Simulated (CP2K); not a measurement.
# IPEA1-xTB run of CH6OSSi (SMILES CS[SiH2]O)

What is the vertical ionisation energy of CH6OSSi at IPEA1-xTB? 

The calculation is run with CP2K 2026.2.

4 further runs of the same task are left out: 1 that didn't finish, 3 set aside as unsound or not needed.

## Step 1: The molecule

The species is CH6OSSi (10 atoms), meant as a singlet with charge 0. As SMILES, `CS[SiH2]O`. Geometry: relaxed at GFN2-xTB. This is one conformer, not always the lowest.

Bond lengths: C1–S2 1.822 Å, S2–Si3 2.152 Å, Si3–O4 1.621 Å, C1–H5 1.086 Å, C1–H6 1.086 Å, C1–H7 1.085 Å, Si3–H8 1.450 Å, Si3–H9 1.450 Å, O4–H10 0.954 Å. Some angles: C1–S2–Si3 99.7°, S2–Si3–O4 110.6°, S2–C1–H5 109.9°, S2–C1–H6 109.4°, S2–C1–H7 107.0°, S2–Si3–H8 103.3°, S2–Si3–H9 110.0°, O4–Si3–H8 113.8°, O4–Si3–H9 101.3°, Si3–O4–H10 123.1°.

## Step 2: A single-point energy at IPEA1-xTB

File job.inp:

```
&GLOBAL
 PROJECT job
 RUN_TYPE ENERGY
 PRINT_LEVEL MEDIUM
&END GLOBAL

&FORCE_EVAL
 METHOD QS
 &DFT
  CHARGE 0
  MULTIPLICITY 1
  ! Quickstep
  &QS
   METHOD XTB
   EPS_DEFAULT 1.0E-10
   &XTB
    GFN_TYPE TBLITE
    &TBLITE
     METHOD IPEA1
    &END TBLITE
    CHECK_ATOMIC_CHARGES F
   &END XTB
  &END QS
  &POISSON
   PERIODIC NONE
   POISSON_SOLVER ANALYTIC
  &END POISSON
  ! self-consistent field
  &SCF
   SCF_GUESS ATOMIC
   EPS_SCF 1.0E-06
   MAX_SCF 150
   ADDED_MOS 2
   &DIAGONALIZATION
    ALGORITHM STANDARD
   &END DIAGONALIZATION
   &MIXING
    METHOD DIRECT_P_MIXING
    ALPHA 0.4
   &END MIXING
  &END SCF
  &PRINT
   &MOMENTS
    PERIODIC F
    REFERENCE COM
    MAX_MOMENT 1
   &END MOMENTS
   &MO ON
    ENERGIES T
    OCCUPATION_NUMBERS T
    NDIGITS 6
    &EACH
     QS_SCF 0
    &END EACH
    ADD_LAST NUMERIC
   &END MO
   &HIRSHFELD OFF
   &END HIRSHFELD
  &END PRINT
 &END DFT
 ! atoms, cell and kinds
 &SUBSYS
  &CELL
   ABC [angstrom] 12.4 10.3 11.8
   PERIODIC NONE
  &END CELL
  &COORD
   C      4.709615     5.560525     4.731845
   S      5.188915     4.141635     5.769685
   Si     6.763555     5.051025     6.920385
   O      7.937335     5.599715     5.946075
   H      5.585325     5.970925     4.238805
   H      4.235385     6.315765     5.351195
   H      4.005835     5.190445     3.993975
   H      7.188545     3.984235     7.806025
   H      6.290975     6.283715     7.519145
   H      8.394165     5.045365     5.317925
  &END COORD
 &END SUBSYS
&END FORCE_EVAL
```

The run is started by

```sh
OMP_NUM_THREADS=1 cp2k.psmp job.inp > job.out
```

Standard output:

```text
CP2K| version string:                                       CP2K version 2026.2
[...]
 GLOBAL| Method name                                                        CP2K
[...]
 GLOBAL| Run type                                                         ENERGY
[...]
                             - Atoms:                                         10
[...]
                             - Spherical basis functions:                     40
[...]
 Number of electrons:                                                         26
[...]
  *** SCF run converged in    15 steps ***
[...]
  Fermi energy:                                                -0.25643996909268
[...]
 TB_DIPOLE| Moment [Debye]          0.57962436       0.41680057      -0.92738883
 TB_DIPOLE| Derivative [a.u.]       0.00000000       0.00000000       0.00000000
[...]
 ENERGY| Total FORCE_EVAL ( QS ) energy [hartree]            -16.330161403774436
[...]
```

Run time: 0.22 s. Hardware: 1 thread of Arm Neoverse V2, shared host.

## Step 3: The doublet cation, same level

File molecule.inp:

```
&global
   project molecule
   run_type ENERGY
   print_level MEDIUM
&end global

&force_eval
   method QUICKSTEP
   &dft
      charge 1
      multiplicity 2
      unrestricted_kohn_sham T
      &qs
         method XTB
         eps_default 1.0E-10
         &xtb
            gfn_type TBLITE
            &tblite
               method IPEA1
            &end tblite
            check_atomic_charges F
         &end xtb
      &end qs
      &poisson
         periodic NONE
         poisson_solver ANALYTIC
      &end poisson
      &scf
         scf_guess ATOMIC
         eps_scf 1.0E-06
         max_scf 150
         added_mos 2
         &diagonalization
            algorithm STANDARD
         &end diagonalization
         &mixing
            method DIRECT_P_MIXING
            alpha 0.4
         &end mixing
      &end scf
      &print
         &moments
            periodic F
            reference COM
            max_moment 1
         &end moments
         &mo ON
            energies T
            occupation_numbers T
            ndigits 6
            &each
               qs_scf 0
            &end each
            add_last NUMERIC
         &end mo
         &hirshfeld OFF
         &end hirshfeld
      &end print
   &end dft
   &subsys
      &cell
         abc [angstrom] 12.4 10.3 11.8
         periodic NONE
      &end cell
      &coord
         C      4.709615     5.560525     4.731845
         S      5.188915     4.141635     5.769685
         Si     6.763555     5.051025     6.920385
         O      7.937335     5.599715     5.946075
         H      5.585325     5.970925     4.238805
         H      4.235385     6.315765     5.351195
         H      4.005835     5.190445     3.993975
         H      7.188545     3.984235     7.806025
         H      6.290975     6.283715     7.519145
         H      8.394165     5.045365     5.317925
      &end coord
   &end subsys
&end force_eval
```

The run is started by

```sh
OMP_NUM_THREADS=1 cp2k.psmp molecule.inp > molecule.out
```

Standard output:

```text
CP2K| version string:                                       CP2K version 2026.2
[...]
 GLOBAL| Method name                                                        CP2K
[...]
 GLOBAL| Run type                                                         ENERGY
[...]
                             - Atoms:                                         10
[...]
                             - Spherical basis functions:                     40
[...]
 Number of electrons:                                                         13
[...]
  *** SCF run converged in    20 steps ***
[...]
  Fermi energy:                                                -0.60727952321362
[...]
 TB_DIPOLE| Moment [Debye]         -0.84102642       0.32677038      -1.20142224
 TB_DIPOLE| Derivative [a.u.]       0.00000000       0.00000000       0.00000000
[...]
 ENERGY| Total FORCE_EVAL ( QS ) energy [hartree]            -15.824169844547118
[...]
```

Run time: 0.24 s. Hardware: 1 thread of Arm Neoverse V2, shared host.

## Step 4: What came out

Level: IPEA1-xTB.

| quantity | value |
| --- | --- |
| singlet CH6OSSi: total energy | -16.33016 Eh |
| singlet CH6OSSi: dipole moment (from atomic charges alone) | 1.17 D |
| singlet CH6OSSi: HOMO energy | -11.08 eV |
| singlet CH6OSSi: LUMO energy | -6.08 eV |
| singlet CH6OSSi: HOMO–LUMO gap | 5.00 eV |
| doublet cation: total energy | -15.82417 Eh |
| doublet cation: HOMO energy (highest over α and β) | -16.66 eV |
| doublet cation: LUMO energy (lowest over α and β) | -16.40 eV |
| vertical ionisation energy (to the doublet cation) | 13.769 eV |

**Reading.** Removing an electron at fixed nuclei costs 13.77 eV (1328 kJ/mol). No empirical shift is applied, and without it xTB methods put this difference several eV too high. The dipole (singlet CH6OSSi) comes from point charges on the atoms alone, without atomic dipoles, so it is partial.
